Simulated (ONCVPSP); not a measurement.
# An ONCV potential for platinum, from input to tests

Do these settings give a usable potential? It is generated, then checked for transferability, scattering, ghosts and hardness.

The numbers are computed with ONCVPSP 4.0.1 (PBE, scalar-relativistic, spin-unpolarised reference atom).

### 1 The atom and the settings

Typed settings, in words:

| Item | Value |
| --- | --- |
| element | platinum (Pt, Z = 78) |
| type | optimised norm-conserving Vanderbilt (ONCV) |
| frozen core | [Kr] 4d10 4f14 5s2 |
| valence charge | 16 |
| reference configuration | 5p6 5d9 6p1 |
| partial waves | s scattering state at 0.24 Ha: rc 2.55 bohr, ncon 5, nbas 9, qcut 2.5 1/bohr, 2 projectors, debl 0.8 Ha; 5p+6p: rc 1.65 bohr, ncon 5, nbas 9, qcut 8.1 1/bohr, 2 projectors; 5d: rc 2.35 bohr, ncon 5, nbas 9, qcut 6.2 1/bohr, 1 projector; f scattering state at 0.16 Ha: rc 1.95 bohr, ncon 4, nbas 8, qcut 5.2 1/bohr, 2 projectors, debl 3.1 Ha |
| local potential | polynomial inside 1.10 bohr (lpopt 5, dvloc0 3 Ha) |
| core correction | Teter function, fcfact 2.75, rcfact 1.05 |

### 2 Generation

Pt.dat

```
# ATOM AND REFERENCE CONFIGURATION
# atsym  z   nc   nv     iexc    psfile
  Pt 78.00   11    3        4      upf
#
#   n    l    f
    1    0    2.00
    2    0    2.00
    2    1    6.00
    3    0    2.00
    3    1    6.00
    3    2   10.00
    4    0    2.00
    4    1    6.00
    4    2   10.00
    4    3   14.00
    5    0    2.00
    5    1    6.00
    5    2    9.00
    6    1    1.00
#
# PSEUDOPOTENTIAL AND OPTIMIZATION
# lmax
    3
#
#   l,   rc,      ep,       ncon, nbas, qcut
    0    2.55    0.24    5    9    2.50
    1    1.65    0.00    5    9    8.10
    2    2.35    0.00    5    9    6.20
    3    1.95    0.16    4    8    5.20
#
# LOCAL POTENTIAL
# lloc, lpopt,  rc(5),   dvloc0
    4    5    1.10    3.00
#
# VANDERBILT-KLEINMAN-BYLANDER PROJECTORs
# l, nproj, debl
    0    2    0.80
    1    2    1.40
    2    1    2.10
    3    2    3.10
#
# MODEL CORE CHARGE
# icmod, fcfact, rcfact
    3    2.75    1.05
#
# LOG DERIVATIVE ANALYSIS
# epsh1, epsh2, depsh
   -4.00    5.00    0.02
#
# OUTPUT GRID
# rlmax, drl
    6.00    0.01
#
# TEST CONFIGURATIONS
# ncnf
    4
# nvcnf
#   n    l    f
    4
    5    1    6.00
    5    2    9.00
    6    1    0.00
    6    0    1.00
#
    3
    5    1    6.00
    5    2    9.00
    6    1    0.00
#
    3
    5    1    6.00
    5    2    8.00
    6    1    0.00
#
    4
    5    1    5.00
    5    2    9.00
    6    1    0.00
    6    0    1.00
#
```

The run is started by

```console
$ oncvpsp.x < Pt.dat > Pt.out
```

Output in Pt.out (without the consistency checks and plot data):

```text
ONCVPSP  (Optimized Norm-Conservinng Vanderbilt PSeudopotential)
scalar-relativistic version 4.0.1

#   n    l    f        energy (Ha)
    1    0    2.00    -2.8826648E+03
    2    0    2.00    -5.0645891E+02
    2    1    6.00    -4.3886229E+02
    3    0    2.00    -1.1902037E+02
    3    1    6.00    -9.9339225E+01
    3    2   10.00    -7.8017936E+01
    4    0    2.00    -2.5634422E+01
    4    1    6.00    -1.9181568E+01
    4    2   10.00    -1.1350151E+01
    4    3   14.00    -2.6495776E+00
    5    0    2.00    -3.8171503E+00
    5    1    6.00    -2.1349921E+00
    5    2    9.00    -2.9821172E-01
    6    1    1.00    -6.7451353E-02

Reference configufation results
  iterations    28
  all-electron total energy (Ha)   -1.84133300D+04

Begin loop to  construct optimized pseudo wave functions
and semi-local pseudopoentials for all angular momenta

WARNING wellstate: moderately localized bound state found for n= 6 l=  0
WARNING scattering state with energy  0.05000000
WARNING will be used for the first projector

   Wellstate for l =  0  n =  7
     eigenvalue =   0.0500
     asymptotic potential =   0.5500
     half-point radius = 12.3689

   Wellstate for l =  0  n =  8
     eigenvalue =   0.8500
     asymptotic potential =   1.3500
     half-point radius =  6.4671

Calculating optimized projector #   1

 for l=   0

    Fraction of norm inside rc  0.086831
    Optimizing pswf for qcut=   2.50 a_B^-1,  ecut=   3.14 Ha
    Residual kinetic energy error=  2.05D-03 Ha

    Energy error per electron        Cutoff
         Ha          eV             Ha
         0.01000     0.27211        1.83
         0.00100     0.02721        4.25
         0.00010     0.00272       26.65
         0.00001     0.00027       33.63

Calculating optimized projector #   2

 for l=   0

    Fraction of norm inside rc  0.115763
    Optimizing pswf for qcut=   2.50 a_B^-1,  ecut=   3.14 Ha
    Residual kinetic energy error=  1.19D-02 Ha

    Energy error per electron        Cutoff
         Ha          eV             Ha
         0.01000     0.27211        3.26
         0.00100     0.02721        8.50
         0.00010     0.00272       25.29
         0.00001     0.00027       43.03

Calculating optimized projector #   1

 for l=   1

    Fraction of norm inside rc  0.914797
    Optimizing pswf for qcut=   8.11 a_B^-1,  ecut=  32.85 Ha
    Residual kinetic energy error=  3.35D-05 Ha

    Energy error per electron        Cutoff
         Ha          eV             Ha
         0.01000     0.27211       11.58
         0.00100     0.02721       24.69
         0.00010     0.00272       30.12
         0.00001     0.00027       78.50

Calculating optimized projector #   2

 for l=   1

    Fraction of norm inside rc  0.020376
    Optimizing pswf for qcut=   8.11 a_B^-1,  ecut=  32.85 Ha
    Residual kinetic energy error=  4.79D-06 Ha

    Energy error per electron        Cutoff
         Ha          eV             Ha
         0.01000     0.27211        7.29
         0.00100     0.02721       11.34
         0.00010     0.00272       25.22
         0.00001     0.00027       31.07

Calculating optimized projector #   1

 for l=   2

    Fraction of norm inside rc  0.845251
    Optimizing pswf for qcut=   6.19 a_B^-1,  ecut=  19.18 Ha
    Residual kinetic energy error=  2.62D-05 Ha

    Energy error per electron        Cutoff
         Ha          eV             Ha
         0.01000     0.27211       12.54
         0.00100     0.02721       15.45
         0.00010     0.00272       17.76
         0.00001     0.00027       29.00

   Wellstate for l =  3  n =  5
     eigenvalue =   0.1600
     asymptotic potential =   0.6600
     half-point radius = 14.5987

   Wellstate for l =  3  n =  7
     eigenvalue =   3.2600
     asymptotic potential =   3.7600
     half-point radius =  3.8341

Calculating optimized projector #   1

 for l=   3

    Fraction of norm inside rc  0.000692
    Optimizing pswf for qcut=   5.21 a_B^-1,  ecut=  13.55 Ha
    Residual kinetic energy error=  2.16D-06 Ha

    Energy error per electron        Cutoff
         Ha          eV             Ha
         0.01000     0.27211        0.45
         0.00100     0.02721        1.56
         0.00010     0.00272        5.57
         0.00001     0.00027       10.50

Calculating optimized projector #   2

 for l=   3

    Fraction of norm inside rc  0.170390
    Optimizing pswf for qcut=   5.21 a_B^-1,  ecut=  13.55 Ha
    Residual kinetic energy error=  3.24D-02 Ha

    Energy error per electron        Cutoff
         Ha          eV             Ha
         0.01000     0.27211       16.47
         0.00100     0.02721       51.95
         0.00010     0.00272       85.91
         0.00001     0.00027       96.15

Construct Vanderbilt / Kleinmman-Bylander projectors

B matrix Hermiticity error, ll=   0
   1   2    2.0420E-05

  Orthonormal projector coefficients  8.8796E+00  1.3983E+00

B matrix Hermiticity error, ll=   1
   1   2    1.7327E-04

  Orthonormal projector coefficients  9.3773E+00  1.4652E+00

B matrix Hermiticity error, ll=   3
   1   2   -9.5264E-06

  Orthonormal projector coefficients  2.5428E+01  2.4739E+00

Model core correction analysis
  based on d2Exc/dn_idn_j

d2excae - all-electron derivatives

   -2.481762D-02   -1.534284D-02   -6.936632D-04
   -1.534287D-02   -1.750058D-02   -4.414597D-03
   -6.935636D-04   -4.412461D-03   -2.739603D-02

d2excps - pseudofunction derivatives with no core correction

   -3.604177D-02   -1.841653D-02   -1.097881D-03
   -1.841685D-02   -1.923061D-02   -4.510105D-03
   -1.097829D-03   -4.507962D-03   -2.743012D-02

rms 2nd derivative error    4.058157E-03

rmatch, rhocmatch    0.8931   13.1235

Teter function model core charge with specified parameters

d2excps - pseudofunction derivatives with core correction

   -3.188943D-02   -1.765810D-02   -9.301125D-04
   -1.765832D-02   -1.911605D-02   -4.477204D-03
   -9.300349D-04   -4.475061D-03   -2.742347D-02

rms 2nd derivative error    2.655441E-03

Pseudoatom total energy  -87.910856

Diagnostic tests using Vanderbilt-Kleinman-Bylander pseudopotentials
  1 or more projectors used as specified by nproj input data

   l    rcore       rmatch      e in        delta e   norm test  slope test

   0   2.5593038   2.6370098   0.0500000   0.0000001   1.0000869   1.0000869
   0   2.5593038   2.6370098   0.8500000   0.0000003   1.0001789   1.0001789

   1   1.6537477   1.7039590  -2.1349921   0.0000005   1.0002001   1.0002046
   1   1.6537477   1.7039590  -0.0674514   0.0000028   1.0000625   1.0000520

   2   2.3536946   2.4251578  -0.2982117  -0.0000008   0.9999979   1.0000040

   3   1.9552969   2.0146639   0.1600000   0.0000142   1.0000888   1.0000888
   3   1.9552969   2.0146639   3.2600000   0.0000112   1.0001013   1.0001013

 Testing for bound ghosts
   n   l    E NL Schr. Eq   E Basis Diag.   E Cutoff

       0                       -6.611723     53.45  WARNING - GHOST(-)
       0                       -0.260814     53.45  WARNING - GHOST(-)

   2   1       -2.134992       -2.134989    145.10
   3   1       -0.067449        0.069959    145.10

   3   2       -0.298213       -0.298068     62.34

 Testing for highly-localized positive-energy ghosts
       l    <radius>/rc     E Basis Diag.   E Cutoff

       3        0.795952       54.368357    100.56  WARNING - GHOST(+)

       3        0.884624       85.707536    100.56  WARNING - GHOST(+)

Test configuration 0

   n   l     f        eae           eps        diff
   1   0  2.0000-2882.66484522
   2   0  2.0000 -506.45891313
   2   1  6.0000 -438.86229266
   3   0  2.0000 -119.02037242
   3   1  6.0000  -99.33922529
   3   2 10.0000  -78.01793597
   4   0  2.0000  -25.63442241
   4   1  6.0000  -19.18156777
   4   2 10.0000  -11.35015059
   4   3 14.0000   -2.64957764
   5   0  2.0000   -3.81715026
   5   1  6.0000   -2.13499206   -2.13499154    5.18D-07
   5   2  9.0000   -0.29821172   -0.29821252   -7.99D-07
   6   1  1.0000   -0.06745135   -0.06744851    2.84D-06

    Total energies and differences
      AE_ref= -1.84133300D+04  AE_tst= -1.84133300D+04  dif=  0.00D+00
      PS_ref= -8.79108564D+01  PS_tst= -8.79108564D+01  dif=  5.40D-13
      PSP excitation error= -5.40D-13

Test configuration 1

   n   l     f        eae           eps        diff
   1   0  2.0000-2882.58977367
   2   0  2.0000 -506.38549181
   2   1  6.0000 -438.78887724
   3   0  2.0000 -118.94638657
   3   1  6.0000  -99.26524108
   3   2 10.0000  -77.94410828
   4   0  2.0000  -25.56009571
   4   1  6.0000  -19.10726267
   4   2 10.0000  -11.27592159
   4   3 14.0000   -2.57529182
   5   0  2.0000   -3.74179352
   5   1  6.0000   -2.05865417   -2.06082500   -2.17D-03
   5   2  9.0000   -0.22568882   -0.22584383   -1.55D-04
   6   0  1.0000   -0.20797764   -0.20767534    3.02D-04

    Total energies and differences
      AE_ref= -1.84133300D+04  AE_tst= -1.84135155D+04  dif= -1.86D-01
      PS_ref= -8.79108564D+01  PS_tst= -8.80963295D+01  dif= -1.85D-01
      PSP excitation error= -8.41D-05

Test configuration 2

   n   l     f        eae           eps        diff
   1   0  2.0000-2882.89240984
   2   0  2.0000 -506.68531004
   2   1  6.0000 -439.08875233
   3   0  2.0000 -119.24688898
   3   1  6.0000  -99.56574982
   3   2 10.0000  -78.24436605
   4   0  2.0000  -25.86106209
   4   1  6.0000  -19.40820667
   4   2 10.0000  -11.57675623
   4   3 14.0000   -2.87621042
   5   0  2.0000   -4.04436786
   5   1  6.0000   -2.36315234   -2.36323847   -8.61D-05
   5   2  9.0000   -0.52566799   -0.52567543   -7.44D-06

    Total energies and differences
      AE_ref= -1.84133300D+04  AE_tst= -1.84131776D+04  dif=  1.52D-01
      PS_ref= -8.79108564D+01  PS_tst= -8.77584817D+01  dif=  1.52D-01
      PSP excitation error= -4.75D-05

Test configuration 3

   n   l     f        eae           eps        diff
   1   0  2.0000-2883.36447650
   2   0  2.0000 -507.15873813
   2   1  6.0000 -439.56215014
   3   0  2.0000 -119.71931376
   3   1  6.0000 -100.03816843
   3   2 10.0000  -78.71701409
   4   0  2.0000  -26.33295258
   4   1  6.0000  -19.88008133
   4   2 10.0000  -12.04865177
   4   3 14.0000   -3.34775115
   5   0  2.0000   -4.51160619
   5   1  6.0000   -2.82397749   -2.82464523   -6.68D-04
   5   2  8.0000   -0.95099938   -0.95091171    8.77D-05

    Total energies and differences
      AE_ref= -1.84133300D+04  AE_tst= -1.84124439D+04  dif=  8.86D-01
      PS_ref= -8.79108564D+01  PS_tst= -8.70246708D+01  dif=  8.86D-01
      PSP excitation error= -1.19D-04

Test configuration 4

   n   l     f        eae           eps        diff
   1   0  2.0000-2883.14284124
   2   0  2.0000 -506.91575115
   2   1  6.0000 -439.32083891
   3   0  2.0000 -119.46997903
   3   1  6.0000  -99.78903186
   3   2 10.0000  -78.46727417
   4   0  2.0000  -26.08263989
   4   1  6.0000  -19.62970963
   4   2 10.0000  -11.79744260
   4   3 14.0000   -3.09326715
   5   0  2.0000   -4.22890375
   5   1  5.0000   -2.52888341   -2.54222524   -1.33D-02
   5   2  9.0000   -0.63996220   -0.64135222   -1.39D-03
   6   0  1.0000   -0.52059887   -0.51805544    2.54D-03

    Total energies and differences
      AE_ref= -1.84133300D+04  AE_tst= -1.84112315D+04  dif=  2.10D+00
      PS_ref= -8.79108564D+01  PS_tst= -8.58020884D+01  dif=  2.11D+00
      PSP excitation error= -1.03D-02
```

It took 8.5 s on 1 thread, shared host.

The projector energies used in the s channel were 0.050, 0.850 Ha; the program set a typed value aside.

All-electron and pseudo partial waves u(r) = r·R(r), from the program's wave files:

| r (bohr) | 5p AE | 5p PS |
| --- | --- | --- |
| 0.128 | 0.3945 | 0.0406 |
| 0.255 | -0.2956 | 0.1558 |
| 0.382 | -0.5659 | 0.3312 |
| 0.510 | -0.0762 | 0.5442 |
| 0.638 | 0.5110 | 0.7582 |
| 0.765 | 0.9060 | 0.9326 |
| 0.893 | 1.0889 | 1.0404 |
| 1.020 | 1.1118 | 1.0672 |
| 1.148 | 1.0394 | 1.0187 |
| 1.275 | 0.9214 | 0.9162 |
| 1.402 | 0.7888 | 0.7882 |
| 1.530 | 0.6582 | 0.6581 |
| 1.658 | 0.5399 | 0.5398 |
| 1.785 | 0.4380 | 0.4379 |
| 1.912 | 0.3521 | 0.3520 |
| 2.040 | 0.2805 | 0.2804 |
| 2.168 | 0.2222 | 0.2222 |
| 2.295 | 0.1756 | 0.1755 |
| 2.422 | 0.1383 | 0.1382 |
| 2.550 | 0.1083 | 0.1083 |
| 2.678 | 0.0847 | 0.0847 |
| 2.805 | 0.0662 | 0.0662 |
| 2.932 | 0.0517 | 0.0517 |
| 3.060 | 0.0402 | 0.0402 |
| 3.188 | 0.0312 | 0.0312 |
| 3.315 | 0.0243 | 0.0243 |

Densities times 4π (e/bohr³); a dash where the program caps the true core:

| r (bohr) | pseudo valence | true core | model core |
| --- | --- | --- | --- |
| 0.128 | 0.6156 | – | 34.02 |
| 0.382 | 5.099 | – | 21.17 |
| 0.638 | 11.12 | – | 7.746 |
| 0.893 | 12.81 | 13.13 | 1.467 |
| 1.148 | 9.447 | 2.699 | 0.0957 |
| 1.402 | 5.233 | 0.6001 | 1.709e-05 |
| 1.658 | 2.558 | 0.1315 | 0.0004821 |
| 1.912 | 1.268 | 0.02897 | 5.369e-06 |
| 2.168 | 0.6652 | 0.006322 | 1.865e-05 |
| 2.422 | 0.3703 | 0.001405 | 1.613e-06 |
| 2.678 | 0.2151 | 0.0003115 | 1.327e-06 |
| 2.932 | 0.1312 | 7.063e-05 | 0 |
| 3.188 | 0.08313 | 1.601e-05 | 0 |

### 3 Transferability, from the output's test configurations

The tests as a table, with energies relative to 5p6 5d9 6p1.

| valence configuration | charge | ΔE all-electron (eV) | error AE − PS (meV) |
| --- | --- | --- | --- |
| 5p6 5d9 6s1 6p0 | 0 | -5.049 | -2.3 |
| 5p6 5d9 6p0 | +1 | 4.145 | -1.3 |
| 5p6 5d8 6p0 | +2 | 24.111 | -3.2 |
| 5p5 5d9 6s1 6p0 | +1 | 57.102 | -280 |

### 4 Logarithmic derivatives

Taken from the files of the generation run. The phase is arctan(r·R′/R) of the radial function R, unwrapped, with energies in Ha. A pole is an energy at which the radial function vanishes at the test radius. The pseudo phase is shifted by a multiple of π to meet the all-electron one at the reference energy. Levels narrower than the energy grid can be missing from the poles. n/a: a narrow level or a reset projector energy made the automatic matching unsafe. The last column is the largest difference on the grid between −0.5 and +0.5 Ha.

| channel | radius (bohr) | reference (Ha) | poles AE | poles PS | window around the reference with phases within 0.05 rad (Ha) | largest difference near zero (rad) |
| --- | --- | --- | --- | --- | --- | --- |
| s | 2.59 | 0.05 | -3.80, 0.78 | 0.78, 3.60 | -3.8 to 2.3 | 0.001 |
| p | 1.67 | -0.07 | -1.53 | -1.53 | the whole range | 0.000 |
| d | 2.38 | -0.30 | -0.01, 3.92 | -0.01, 4.06 | below 1.2 | 0.002 |
| f | 1.98 | 0.16 | 3.08 | 3.08 | n/a | n/a |

Phases (rad) along the scan:

| E (Ha) | d AE | d PS | s AE | s PS |
| --- | --- | --- | --- | --- |
| -3.98 | 1.393 | 1.393 | 1.390 | -1.744 |
| -3.50 | 1.379 | 1.379 | -1.755 | -1.760 |
| -3.02 | 1.360 | 1.360 | -1.779 | -1.781 |
| -2.54 | 1.334 | 1.334 | -1.810 | -1.812 |
| -2.06 | 1.297 | 1.297 | -1.857 | -1.858 |
| -1.58 | 1.233 | 1.233 | -1.941 | -1.942 |
| -1.10 | 1.088 | 1.089 | -2.141 | -2.143 |
| -0.62 | 0.285 | 0.287 | -2.981 | -2.983 |
| -0.14 | -1.457 | -1.457 | -4.278 | -4.279 |
| 0.34 | -1.757 | -1.754 | -4.593 | -4.593 |
| 0.82 | -2.027 | -2.015 | -4.721 | -4.721 |
| 1.30 | -2.830 | -2.755 | -4.818 | -4.818 |
| 1.78 | -4.081 | -4.030 | -4.942 | -4.945 |
| 2.26 | -4.435 | -4.413 | -5.250 | -5.296 |
| 2.74 | -4.567 | -4.553 | -6.706 | -7.055 |
| 3.22 | -4.640 | -4.629 | -7.497 | -7.660 |
| 3.70 | -4.692 | -4.680 | -7.674 | -7.928 |
| 4.18 | -4.735 | -4.722 | -7.751 | -10.578 |
| 4.66 | -4.780 | -4.763 | -7.798 | -10.849 |

### 5 Plane-wave cutoff and ghosts

From the same output: the cutoffs (Ha) at which the residual kinetic energy of the hardest occupied pseudo-wave falls to 1 and 0.1 mHa per electron are 25 Ha and 30 Ha.

The program's own ghost test: GHOST(-) flagged for s at -179.9 eV (a further GHOST(-) flag falls on a real empty level of the atom); GHOST(+) flagged for f at 1479.4 eV, f at 2332.2 eV.

Cutoff (Ha) at which the first wave of each channel reaches a given error (Ha per electron):

| error | s | p | d | f |
| --- | --- | --- | --- | --- |
| 1.0e-02 | 1.8 | 11.6 | 12.5 | 0.4 |
| 3.2e-03 | 2.8 | 20.7 | 14.0 | 0.8 |
| 1.0e-03 | 4.3 | 24.7 | 15.4 | 1.6 |
| 3.2e-04 | 13.4 | 27.5 | 16.6 | 3.2 |
| 1.0e-04 | 26.6 | 30.1 | 17.8 | 5.6 |
| 3.2e-05 | 31.0 | 34.5 | 19.9 | 8.1 |
| 1.0e-05 | 33.6 | 78.5 | 29.0 | 10.5 |

### 6 Summary of results

| quantity | value |
| --- | --- |
| cutoffs for 1 and 0.1 mHa per electron, occupied waves | 25 Ha and 30 Ha |
| bound ghosts | s at -179.91 eV |
| GHOST(+) flags | f at 1479 eV (1 near or above the test basis's cutoff) |
| largest test error (AE − PS) | -280 meV, for 5p5 5d9 6s1 6p0 |
| largest phase difference near zero energy, channels read | 0.002 rad |
| rms error of d²Exc/dn², without and with the model core | 4.06 and 2.66 mHa |
| projector energies reset by the program | s: 0.050, 0.850 Ha |

**Reading.** It has a bound ghost (s), a state that the atom doesn't have, and that rules the file out. The worst unpolarised test, 5p5 5d9 6s1 6p0, is off by 280 meV on 57.1 eV; by total energies transferability rates as poor. That test lies far up in energy; among those under 40 eV, nearer to bonding, the largest error is 3.2 meV. By its cutoff, 25 Ha for the looser tolerance, it is of middling hardness. At the looser tolerance the 5p wave is the slowest; 5d needs 15 Ha. Near zero energy the phases of the channels with partial waves that could be evaluated agree within 0.002 rad. The program also flags highly localised states, GHOST(+) (f). All of this concerns the isolated atom, not yet a solid.
